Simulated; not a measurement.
# Ca2TeS (ordered alloy on rocksalt lattice): optics inputs, tried as typed, part 2 of 2

Aim: run 3 optics inputs for Ca2TeS (ordered alloy on rocksalt lattice) as typed, and read from each log whether it ends well.

Plane waves, PAW; the settings change from run to run, as each input shows; no spin-orbit coupling unless a run is so named.

## (4) Run 3

input.yaml reads:

```yaml
crystal:
  lattice:
    - [4.2973382791, 0.0, 0.0]
    - [0.0, 4.2973382791, 0.0]
    - [0.0, 0.0, 6.0769310454]
  atoms:
    - { symbol: S, position: [0.0, 0.0, 0.0] }
    - { symbol: Ca, position: [0.0, 0.0, 0.5] }
    - { symbol: Te, position: [0.5, 0.5, 0.5] }
    - { symbol: Ca, position: [0.5, 0.5, 0.0] }
kpoints:
  mp_grid: { grid: [4, 4, 2] }
hamiltonian:
  xc: pbesol
scf:
  occupations: { method: fixed }
output:
  optics:
    e_range: [0, 30]
    de: 0.1
    sigma: 0.15
    scissors: 1.0
    scheme: gaussian
    bands: { spectra_wanted_up_to: 30 }
```

Run with:

```console
$ dft run input.yaml --threads 4 --pin off --max-ram 3686MiB --backend cpu --events-out ev --progress --plain --runs-dir out
```

What it wrote:

```text
Warning: RAYON_NUM_THREADS=4 ignored (pool sized by the plan → 4); use --threads N
Engine: dft, x86_64-unknown-linux-gnu
Pseudopotentials: kind: paw
Pseudopotential: S, paw, valence charge 6, recommended cutoff 420 eV (normal), S.paw
Pseudopotential: Ca, paw, valence charge 10, recommended cutoff 420 eV (normal), Ca.paw
Pseudopotential: Te, paw, valence charge 16, recommended cutoff 420 eV (normal), Te.paw
Functional definition: PBEsol
  exchange = pbesol_x
  correlation = pbesol_c
Crystal: 4 atoms, lattice volume = 112.223 Å³
Basis set: ecut = 420 eV, 2173 PW (Γ)
Bands: 26, of which v1, the nominal top of the filled ones, is band 21 counted from 1 (20 counted from 0)
Symmetry: 16 space group operations
Space group: P4/mmm (ITA 123), of the structure as read, at distance tolerance 4.8e-5 Å
k-points: 12 of 32
Non-local potential: S, projectors of the file, l = 0: 2, l = 1: 2, l = 2: 2
Non-local potential: Ca, projectors of the file, l = 0: 3, l = 1: 2, l = 2: 2
Non-local potential: Te, projectors of the file, l = 0: 2, l = 1: 2, l = 2: 2, l = 3: 2
PAW form: soft (Blöchl's): semilocal exchange-correlation on the pseudo side does not see the compensation charge
PAW frozen core: S, regenerated for the run's functional, and the local potential with it (the file was generated under x = pbe(κ = 0.804, μ = 0.2195149727645171), c = pbe(β = 0.06672455060314922))
PAW frozen core: Ca, regenerated for the run's functional, and the local potential with it (the file was generated under x = pbe(κ = 0.804, μ = 0.2195149727645171), c = pbe(β = 0.06672455060314922))
PAW frozen core: Te, regenerated for the run's functional, and the local potential with it (the file was generated under x = pbe(κ = 0.804, μ = 0.2195149727645171), c = pbe(β = 0.06672455060314922))
PAW one-centre angular grid: S, 110 points (default); XC on 64 Gauss nodes
PAW one-centre angular grid: Ca, 110 points (default); XC on 64 Gauss nodes
PAW one-centre angular grid: Te, 590 points (default); XC on 64 Gauss nodes
Initial density: superposition of atomic densities (neutral atoms: chi_scale 0, normalization atom), corrected by the library's trained network
Initial wavefunctions: pseudopotential atomic-orbital guess
Functional: x = pbesol(κ = 0.804, μ = 0.12345679012345678), c = pbesol(β = 0.046)
SCF iter   1: F=—  HF=-11381.091471 eV  |F-HF|=—  |Δ(HF+E_count)|=         —  Δρ=3.55e-3  dr2=2.41e-2  ethr=1.77e-3  ⟨swp⟩=5.3  Hψ=1230  notcnv=0  defer=32
preconditioner: auto → Resta (q_TF=auto, 2.316 Å⁻¹)  ε∞=4.2  [insulator: Δε(μ)=1.653 eV  Ē_g=7.805 eV  n_scr=28 (ndim 8)  ℏωp=14.0 eV  f_vac=0.000  ε∞_Penn≈4.2]
SCF iter   2: F=—  HF=-11381.085362 eV  |F-HF|=—  |Δ(HF+E_count)|=   6.11e-3  Δρ=1.47e-3  dr2=3.84e-3  ethr=5.73e-5  ⟨swp⟩=2.5  Hψ=525  notcnv=0  defer=36
SCF iter   3: F=—  HF=-11381.084525 eV  |F-HF|=—  |Δ(HF+E_count)|=   8.37e-4  Δρ=4.30e-4  dr2=2.58e-4  ethr=9.15e-6  ⟨swp⟩=3.0  Hψ=513  notcnv=0  defer=36
SCF iter   4: F=—  HF=-11381.084556 eV  |F-HF|=—  |Δ(HF+E_count)|=   3.10e-5  Δρ=8.57e-5  dr2=1.42e-5  ethr=6.13e-7  ⟨swp⟩=2.3  Hψ=416  notcnv=0  defer=36
SCF iter   5: F=—  HF=-11381.084557 eV  |F-HF|=—  |Δ(HF+E_count)|=   8.26e-7  Δρ=2.77e-5  dr2=7.19e-7  ethr=3.39e-8  ⟨swp⟩=2.1  Hψ=527  notcnv=0  defer=32
SCF iter   6: F=—  HF=-11381.084560 eV  |F-HF|=—  |Δ(HF+E_count)|=   2.71e-6  Δρ=5.92e-6  dr2=4.39e-8  ethr=1.71e-9  ⟨swp⟩=2.4  Hψ=455  notcnv=0  defer=29
SCF iter   7: F=—  HF=-11381.084560 eV  |F-HF|=—  |Δ(HF+E_count)|=   3.75e-8  Δρ=1.11e-6  dr2=1.92e-9  ethr=1.05e-10  ⟨swp⟩=3.0  Hψ=553  notcnv=0  defer=28
SCF iter   8: F=—  HF=-11381.084560 eV  |F-HF|=—  |Δ(HF+E_count)|=  9.33e-10  Δρ=2.62e-7  dr2=5.94e-11  ethr=4.56e-12  ⟨swp⟩=2.7  Hψ=548  notcnv=0  defer=29
SCF iter   9: F=-11381.084560 eV  HF=-11381.084560 eV  |F-HF|=3.64e-12  |Δ(HF+E_count)|=  5.46e-12  Δρ=4.20e-8  dr2=3.09e-12  ethr=1.00e-12  ⟨swp⟩=12.2  Hψ=1775  notcnv=0
SCF 1 converged in 9 iterations: F = -11381.084560 eV  dr2 = 3.09e-12
NSCF: frozen V_eff on 12 k-points
Optics k sum: 0 of 12 k-points
[...]
output.optics: what the bands over the 102 summed would add to eps1, eps2 and the energy-loss function is held between a lower and an upper bound (6 Lanczos steps). eps1, eps2 and their loss function (loss_summed_bands) are given on every row as the summed bands alone make them. Along an axis, on a row where the two bounds hold the loss function to about 1 % of the greater of itself and 0.5 % of |1/eps|, its cell (loss_completed) is given, with the completed eps1 and eps2 that it is formed of (a cell that is left empty reads nan in the table and null in the record). The two bounds hold it so along every axis on all 301 rows up to 30.000 eV. The run works to bound the rows up to 30.000 eV and no higher ones: a peak of the loss function over that energy may be left empty with no warning. To have the run work for it, set output.optics.bands.spectra_wanted_up_to to a higher energy. perfect_screening_sum, loss_f_sum_n_eff and, beside carriers, perfect_screening_limit are those of loss_summed_bands: over the bounded function the two sums would run over rows that are not all bounded, and lack what the bands left out lay past the top of the energy grid. Bounded is said of the bands left out alone, which are those that the basis at basis.ecutwfc holds: it says nothing of that cutoff, of the k-point mesh, of what the sum inside its cells errs by (eps2_relative_error), of the factors of all_electron_strengths, nor of how far the SCF is converged. The bands left out are taken at the k-points, and what their mean over the points' cells stands off that by is in neither bound: the run's estimate of it, which the test of a row counts in, is 0.15 % of |eps| at the most among the values given; where the mean stood off by over 0.5 % the points' spread read 0.1 to 3 times that
SCF converged after 9 iterations
Free energy (F): -11381.084560 eV
Harris-Foulkes:  -11381.084560 eV  (|F-HF|=3.64e-12)
Internal energy: -11381.084560 eV  (E = F + TS)
E sigma→0 (E₀):  -11381.084560 eV
Fermi energy:    6.441905 eV
--- Per-component energies (eV) ---
  E_band       = -554.993808
  E_kinetic    = 843.407211
  E_local      = -3075.898480  (includes V_loc(G=0)·N_el)
  E_nonlocal   = -150.017251
  E_hartree    = 1438.731222
  E_xc         = -492.452185
  E_vxc        = -533.953622  (∫ρ·V_xc dr)
  E_paw        = -6843.047734  (= ΣΔE_a)
  E_vpaw       = -515.993932  (= ΣTr[D̂ρ^β])
  E_aug_tail   = -0.000199  (compensation charges beyond the density's cutoff)
  E_ewald      = -3102.481496
  E_core_change = 0.674353  (= ΣΔE_core)
  E_smearing   = -0.000000  (= −TS)
  E_closure    = 0.000000  (closes the sum)
  Σ components = -11381.084560   (vs F -11381.084560, Δ=0.00e0)
--- Band table (eV; the first three rows and the last of 12) ---
  k-point 0: bands = ["-33.5589", "-33.4280", "-28.8153", "-28.8136", "-28.7962", "-28.7960", "-28.7960", "-14.7095", "-14.6091", "-14.6091", "-14.5523", "-14.5523", "-14.4979", "-4.5893", "-3.7340", "3.8653", "5.4312", "5.4312", "6.3636", "6.4419", "6.4419", "8.1303", "9.5481", "9.7997", "9.7997", "9.8838"]
  k-point 1: bands = ["-33.5585", "-33.4280", "-28.8164", "-28.8136", "-28.7962", "-28.7960", "-28.7960", "-14.7068", "-14.6060", "-14.6060", "-14.5552", "-14.5552", "-14.5060", "-4.4099", "-3.7929", "4.0881", "4.5644", "5.6385", "5.6385", "5.9425", "5.9425", "8.5213", "9.2077", "10.3629", "10.4677", "10.8791"]
  k-point 2: bands = ["-33.5582", "-33.4270", "-28.8156", "-28.8141", "-28.7962", "-28.7960", "-28.7956", "-14.7058", "-14.6269", "-14.6054", "-14.5786", "-14.5476", "-14.4983", "-4.4198", "-3.5911", "4.1320", "4.3144", "4.9598", "5.2975", "5.8691", "5.8790", "9.3230", "9.9535", "10.1037", "10.2578", "10.5549"]
  k-point 11: bands = ["-33.5558", "-33.4255", "-28.8163", "-28.8121", "-28.7963", "-28.7963", "-28.7936", "-14.7007", "-14.6334", "-14.6334", "-14.5898", "-14.5898", "-14.4993", "-4.1748", "-3.2854", "4.2406", "4.2406", "4.5542", "4.5542", "4.6452", "4.8260", "10.2034", "10.2034", "10.6650", "10.6650", "10.7931"]
```

It took 8.1 s on 4 threads of Intel Xeon 6975P-C (Granite Rapids), shared host; peak memory 0.98 GiB.

From the head of optics.tsv:

```
# eps_inf(xx yy zz) = 5.695987 5.695987 5.603426
# eps_inf_bands = all
# eps_inf_summed_bands(xx yy zz) = 5.682689 5.682689 5.590240
# eps_inf_completed(xx yy zz) = 5.695987 5.695987 5.603426
# eps2_relative_error = 0.0019
# eps_inf_relative_error = 0.0038
# f_sum_n_eff(xx yy zz) = 34.237244 34.237244 34.299994 of n_electrons = 42.000000
# n_bands = 102
# n_bands_set_by = photon_energy
# valid_up_to_ev = 38.051965
# least_direct_gap_ev = 1.688395e0 at k(fractional) = 0.000000 0.000000 0.000000, k_point = 0, channel = 0, bands = 20 21 (counted from 0)
```

The dielectric function from optics.tsv (yy equals xx), one row in 18 (narrow peaks fall between the rows):

```
E (eV)  ε₂ xx  ε₂ zz  ε₁ xx  ε₁ zz
  2.30   0.00   0.00   6.65   6.44
  4.10   4.32   4.22  10.15  11.49
  5.90   9.34   9.47   3.21   3.93
  7.70   7.91   6.26  -1.23  -1.49
  9.50   2.06   2.04  -1.77  -2.08
 11.30   1.89   2.16  -0.50  -0.75
 13.10   0.73   0.77  -0.45  -0.57
 14.90   0.54   0.49  -0.11  -0.03
 16.70   0.39   0.53   0.10   0.18
 18.50   0.17   0.18   0.44   0.39
 20.30   0.10   0.09   0.66   0.66
 22.10   0.05   0.04   0.93   0.92
 23.90   0.12   0.11   1.40   1.42
 25.70   0.81   0.83   1.83   1.77
 27.50   2.94   2.87  -0.54  -0.42
 29.30   0.23   0.30   0.03  -0.04
```

Tallest peaks of ε₂ (mean of the periodic axes): 9.4 at 5.90 eV, 8.9 at 6.50 eV, 7.4 at 7.60 eV.

## (5) Summary

This closing draws on all 2 parts.

| run | settings | ended | result | time |
| --- | --- | --- | --- | --- |
| 1 | LDA, 4×4×4, gaussian width 0.03 eV, scissors 2.5 eV | converged | ε∞ 3.40 (xx, yy), 3.48 (zz); tallest peak of ε₂: not reached: the spectrum is complete only to 5.8 eV (peaks narrower than the grid or mesh resolves) | 7.5 s |
| 2 | PBEsol, 4×4×4, fermi-dirac width 0.05 eV, scissors 1 eV | converged | ε∞ 6.14 (xx, yy), 5.64 (zz); tallest peak of ε₂: 23.6 at 5.10 eV (peaks narrower than the grid or mesh resolves) | 5.5 s |
| 3 | PBEsol, 4×4×2, gaussian width 0.15 eV, scissors 1 eV | converged | ε∞ 5.70 (xx, yy), 5.60 (zz); tallest peak of ε₂: 9.4 at 5.90 eV | 8.1 s |

In words: 3 converged. Among the runs without a faulty setting ε∞ spans 3.43 (LDA, scissors 2.5 eV) to 5.97 (PBEsol, scissors 1 eV); the bands summed and other settings may differ too, as the inputs show. These values shouldn't be quoted for the material: the settings weren't chosen for accuracy.
